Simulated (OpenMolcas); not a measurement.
# Os⁴⁺ among point charges: CASSCF and CASPT2 levels and susceptibility, part 2 of 2

Aim: the splitting of the states of Os⁴⁺ in the field of 2 point charges, its lowest levels with spin-orbit coupling and its magnetic susceptibility.

OpenMolcas 26.06; ANO-RCC-VDZP, DKH2, active space 4 electrons in 5 orbitals (5d), orbitals: per spin and parity. Surroundings: 2 point charges of -1.5 e arranged as a linear pair (D∞h), 2.31 Å from the ion. Earlier steps stand in the parts before.

## (7) CASPT2: IPEA 0.25, imaginary shift 0.1 (closed shells correlated: 5s 5p)

File a.inp:

```
>>> COPY JOB001 $Project.JobIph
&CASPT2
Multistate=5 1 2 3 4 5
NoMult
Frozen=14 16
IPEA=0.25
Imaginary=0.1
MaxIter=60
WThr=0.0 0.3 0.05
PrWF=0.5
NoMix
>>> COPY JOB002 $Project.JobIph
&CASPT2
Multistate=45 1 2 3 4 5 6 7 8 9 10 11 12 13 14 15 16 17 18 19 20 21 22
23 24 25 26 27 28 29 30 31 32 33 34 35 36 37 38 39 40 41 42 43 44 45
NoMult
Frozen=14 16
IPEA=0.25
Imaginary=0.1
MaxIter=60
WThr=0.0 0.3 0.05
PrWF=0.5
NoMix
>>> COPY JOB003 $Project.JobIph
&CASPT2
Multistate=50 1 2 3 4 5 6 7 8 9 10 11 12 13 14 15 16 17 18 19 20 21 22
23 24 25 26 27 28 29 30 31 32 33 34 35 36 37 38 39 40 41 42 43 44 45 46
47 48 49 50
NoMult
Frozen=14 16
IPEA=0.25
Imaginary=0.1
MaxIter=60
WThr=0.0 0.3 0.05
PrWF=0.5
NoMix
```

Run with:

```sh
$ OMP_NUM_THREADS=1 MOLCAS_MEM=1689 MOLCAS_PROJECT=a pymolcas a.inp > a.log
```

Standard output:

```text
Orbital specifications:
      -----------------------

      Symmetry species                           1   2
                                                ag  au
      Frozen orbitals                           14  16
      Inactive orbitals                          1   3
      Active orbitals                            5   0
      Secondary orbitals                        16  13
      Deleted orbitals                           0   0
      Number of basis functions                 36  32
Type of calculation                        SS-CASPT2
      Fock operator                              state-specific
      IPEA shift                                 0.25
      Real shift                                 0.00
      Imaginary shift                            0.10
      The input orbitals will be transformed to quasi-canonical
Reference energy:      -17237.0561817931
      E2 (Non-variational):      -0.1844582238
      Shift correction:          -0.0000593997
      E2 (Variational):          -0.1845176235
      Total energy:          -17237.2406994166
      Residual norm:              0.0000000389
      Reference weight:           0.96952
      Contributions to the CASPT2 correlation energy
      Active & Virtual Only:         -0.0211400966
      One Inactive Excited:          -0.0905370714
      Two Inactive Excited:          -0.0727810559
Reference energy:      -17237.0388382437
      E2 (Non-variational):      -0.1849663080
      Shift correction:          -0.0000617217
      E2 (Variational):          -0.1850280297
      Total energy:          -17237.2238662734
      Residual norm:              0.0000001607
      Reference weight:           0.96928
      Contributions to the CASPT2 correlation energy
      Active & Virtual Only:         -0.0211933942
      One Inactive Excited:          -0.0907923002
      Two Inactive Excited:          -0.0729806136
::    CASPT2 Root  1     Total energy: -17237.24069942
::    CASPT2 Root  2     Total energy: -17237.22386627
::    CASPT2 Root  3     Total energy: -17237.22386627
::    CASPT2 Root  4     Total energy: -17237.18916085
::    CASPT2 Root  5     Total energy: -17237.18918237
Orbital specifications:
      -----------------------

      Symmetry species                           1   2
                                                ag  au
      Frozen orbitals                           14  16
      Inactive orbitals                          1   3
      Active orbitals                            5   0
      Secondary orbitals                        16  13
      Deleted orbitals                           0   0
      Number of basis functions                 36  32
Type of calculation                        SS-CASPT2
      Fock operator                              state-specific
      IPEA shift                                 0.25
      Real shift                                 0.00
      Imaginary shift                            0.10
      The input orbitals will be transformed to quasi-canonical
Reference energy:      -17236.9726081494
      E2 (Non-variational):      -0.1895321569
      Shift correction:          -0.0000685424
      E2 (Variational):          -0.1896006992
      Total energy:          -17237.1622088486
      Residual norm:              0.0000000260
      Reference weight:           0.96795
      Contributions to the CASPT2 correlation energy
      Active & Virtual Only:         -0.0229946680
      One Inactive Excited:          -0.0947595021
      Two Inactive Excited:          -0.0717779868
Reference energy:      -17236.9726081494
      E2 (Non-variational):      -0.1895321464
      Shift correction:          -0.0000685423
      E2 (Variational):          -0.1896006887
      Total energy:          -17237.1622088381
      Residual norm:              0.0000000260
      Reference weight:           0.96795
      Contributions to the CASPT2 correlation energy
      Active & Virtual Only:         -0.0229946582
      One Inactive Excited:          -0.0947595013
      Two Inactive Excited:          -0.0717779869
::    CASPT2 Root  1     Total energy: -17237.16220885
::    CASPT2 Root  2     Total energy: -17237.16220884
::    CASPT2 Root  3     Total energy: -17237.15864385
::    CASPT2 Root  4     Total energy: -17237.15864242
::    CASPT2 Root  5     Total energy: -17237.15274403
::    CASPT2 Root  6     Total energy: -17237.15274106
::    CASPT2 Root  7     Total energy: -17237.15631662
::    CASPT2 Root  8     Total energy: -17237.15631662
::    CASPT2 Root  9     Total energy: -17237.15390747
::    CASPT2 Root 10     Total energy: -17237.14490580
::    CASPT2 Root 11     Total energy: -17237.14490567
::    CASPT2 Root 12     Total energy: -17237.14997370
::    CASPT2 Root 13     Total energy: -17237.15009973
::    CASPT2 Root 14     Total energy: -17237.14168380
::    CASPT2 Root 15     Total energy: -17237.14168380
::    CASPT2 Root 16     Total energy: -17237.13983948
::    CASPT2 Root 17     Total energy: -17237.13322644
::    CASPT2 Root 18     Total energy: -17237.13129561
::    CASPT2 Root 19     Total energy: -17237.13129561
::    CASPT2 Root 20     Total energy: -17237.12826916
::    CASPT2 Root 21     Total energy: -17237.12826916
::    CASPT2 Root 22     Total energy: -17237.11844911
::    CASPT2 Root 23     Total energy: -17237.11844911
::    CASPT2 Root 24     Total energy: -17237.11773166
::    CASPT2 Root 25     Total energy: -17237.10791664
::    CASPT2 Root 26     Total energy: -17237.10792171
::    CASPT2 Root 27     Total energy: -17237.10740956
::    CASPT2 Root 28     Total energy: -17237.10740942
::    CASPT2 Root 29     Total energy: -17237.10397252
::    CASPT2 Root 30     Total energy: -17237.10390057
Orbital specifications:
      -----------------------

      Symmetry species                           1   2
                                                ag  au
      Frozen orbitals                           14  16
      Inactive orbitals                          1   3
      Active orbitals                            5   0
      Secondary orbitals                        16  13
      Deleted orbitals                           0   0
      Number of basis functions                 36  32
Type of calculation                        SS-CASPT2
      Fock operator                              state-specific
      IPEA shift                                 0.25
      Real shift                                 0.00
      Imaginary shift                            0.10
      The input orbitals will be transformed to quasi-canonical
Reference energy:      -17236.9360027571
      E2 (Non-variational):      -0.1893391594
      Shift correction:          -0.0000638753
      E2 (Variational):          -0.1894030347
      Total energy:          -17237.1254057918
      Residual norm:              0.0000006166
      Reference weight:           0.96823
      Contributions to the CASPT2 correlation energy
      Active & Virtual Only:         -0.0208892485
      One Inactive Excited:          -0.0999129396
      Two Inactive Excited:          -0.0685369713
Reference energy:      -17236.9360027570
      E2 (Non-variational):      -0.1893391594
      Shift correction:          -0.0000638753
      E2 (Variational):          -0.1894030347
      Total energy:          -17237.1254057917
      Residual norm:              0.0000006166
      Reference weight:           0.96823
      Contributions to the CASPT2 correlation energy
      Active & Virtual Only:         -0.0208892485
      One Inactive Excited:          -0.0999129396
      Two Inactive Excited:          -0.0685369713
::    CASPT2 Root  1     Total energy: -17237.12540579
::    CASPT2 Root  2     Total energy: -17237.12540579
::    CASPT2 Root  3     Total energy: -17237.12241265
::    CASPT2 Root  4     Total energy: -17237.11918269
::    CASPT2 Root  5     Total energy: -17237.11918269
::    CASPT2 Root  6     Total energy: -17237.10894636
::    CASPT2 Root  7     Total energy: -17237.10894635
::    CASPT2 Root  8     Total energy: -17237.11123220
::    CASPT2 Root  9     Total energy: -17237.11123092
::    CASPT2 Root 10     Total energy: -17237.11345174
::    CASPT2 Root 11     Total energy: -17237.11345339
::    CASPT2 Root 12     Total energy: -17237.10103220
::    CASPT2 Root 13     Total energy: -17237.10103207
::    CASPT2 Root 14     Total energy: -17237.09814041
::    CASPT2 Root 15     Total energy: -17237.09813102
::    CASPT2 Root 16     Total energy: -17237.10606548
::    CASPT2 Root 17     Total energy: -17237.09484316
::    CASPT2 Root 18     Total energy: -17237.09483231
::    CASPT2 Root 19     Total energy: -17237.08910928
::    CASPT2 Root 20     Total energy: -17237.08910928
::    CASPT2 Root 21     Total energy: -17237.09978637
::    CASPT2 Root 22     Total energy: -17237.09978163
::    CASPT2 Root 23     Total energy: -17237.08447524
::    CASPT2 Root 24     Total energy: -17237.08169643
::    CASPT2 Root 25     Total energy: -17237.08178761
::    CASPT2 Root 26     Total energy: -17237.07839905
::    CASPT2 Root 27     Total energy: -17237.07836809
::    CASPT2 Root 28     Total energy: -17237.06759670
::    CASPT2 Root 29     Total energy: -17237.06759666
::    CASPT2 Root 30     Total energy: -17237.05174052
```

Time for this run: 9.7 s (1 thread, shared host).

SS-CASPT2: lowest energy less the reference's lowest, -0.1845 hartree; reference weights 0.945 to 0.970.

States without spin-orbit coupling:

```
 state  degeneracy  E (cm-1)  free-ion L (%)
5Sigma           1         0         D (100)
   5Pi           2      3694         D (100)
5Delta           2     11309         D (100)
  3Phi           2     17227          H (59)
3Gamma           2     18009          H (72)
   3Pi           2     18520          F (27)
3Sigma           1     19049          P (53)
3Delta           2     19304          H (63)
3Delta           2     19898          F (68)
    3H           2     21024         H (100)
   3Pi           2     21731          H (57)
3Sigma           1     22136          G (74)
3Sigma           1     23588          H (95)
  3Phi           2     24011          F (91)
   3Pi           2     24676          P (49)
    1I           2     25304         I (100)
1Sigma           1     25961          G (72)
   1Pi           2     26670          G (72)
   3Pi           2     26831          F (45)
3Sigma           1     26988          F (54)
  1Phi           2     27927          G (51)
1Delta           2     28415          G (74)
    1H           2     28916         I (100)
3Delta           2     29142          G (51)
```

With spin-orbit coupling:

```tsv
E (cm-1)	Degeneracy	2S+1	g
0	1	5	
3270	2	5	0.00 0.00 3.85
6580	2	5	0.00 0.00 7.36
8290	1	5	
9970	2	5	0.00 0.00 4.15
10900	1	5	
11490	2	5	0.00 0.00 9.04
11800	2	5	0.00 0.00 5.87
12000	2	5	0.00 0.00 3.35
14940	1	5	
15060	1	5	
17620	2	5	0.00 0.00 0.48
17900	2	3	0.00 0.00 9.37
18340	2	3	0.00 0.00 6.98
18940	2	5	0.00 0.00 4.02
20090	2	3	0.00 0.00 4.88
20910	2	5	0.00 0.00 7.04
21040	1	3	
22550	2	3	0.00 0.00 2.63
23040	2	3	0.00 0.00 9.85
24300	2	3	0.00 0.00 3.98
24720	1	3	
24790	2	3	0.00 0.00 2.11
25770	2	3	0.00 0.00 11.45
```

Powder χT (cm³ K/mol): 0.00 at 2 K, 0.00 at 5 K, 0.00 at 10 K, 0.01 at 20 K, 0.02 at 50 K, 0.03 at 100 K, 0.05 at 150 K, 0.06 at 200 K, 0.08 at 250 K, 0.09 at 300 K.

## (8) The methods side by side

A. CASSCF
B. SS-CASPT2, IPEA 0.25, imaginary shift 0.1 (closed shells correlated: 5s 5p)

```
method  ground state  first state of that spin (cm-1)  first gap with spin-orbit (cm-1)  χT at 300 K
     A        5Sigma                         5Pi 3806                            2899.9         0.11
     B        5Sigma                         5Pi 3694                            3268.6         0.09
```

## (9) Summary of results

The summary covers parts 1 to 2.

| quantity | value |
| --- | --- |
| method | SS-CASPT2, IPEA 0.25, imaginary shift 0.1 (closed shells correlated: 5s 5p) |
| spin-free ground state | 5Sigma, 1-fold in its orbital part |
| first state of the same spin within the active space | 5Pi at 3690 cm⁻¹ |
| lowest level | 1-fold |
| next level | 3268.6 cm⁻¹ |
| χT at 300 K | 0.09 cm³ K/mol |
| effective moment at 300 K | 0.85 μB |

Cost by method:

| method | time of its own steps | time with the reference |
| --- | --- | --- |
| A. CASSCF | 22 s | 22 s |
| B. SS-CASPT2, IPEA 0.25, imaginary shift 0.1, +5s 5p | 9.7 s | 32 s |

Times are of one thread on a shared host.

**Reading.** The spin-free ground state (5Sigma) comes to 100 % from free-ion D terms and keeps the highest spin of the shell. χT at 300 K is 0.09, against 3.01 cm³ K/mol for the spin alone, so spin-orbit coupling lowers it. An active space of the d shell alone favours high spin; real ions in strong fields can be low spin. CASPT2 does not keep the components of a term degenerate, and the means are used. The field of point charges can differ much from that of real complexes. With metal d orbitals alone active, the gaps between spin states are rough; where two lie within a few thousand cm-1, their order is open. This is an electrostatic model: the charges have no orbitals.

Cost: of two timed runs behind this, the shorter took 9.7 s of wall time and the longer 22 s, on one thread (processor not recorded).
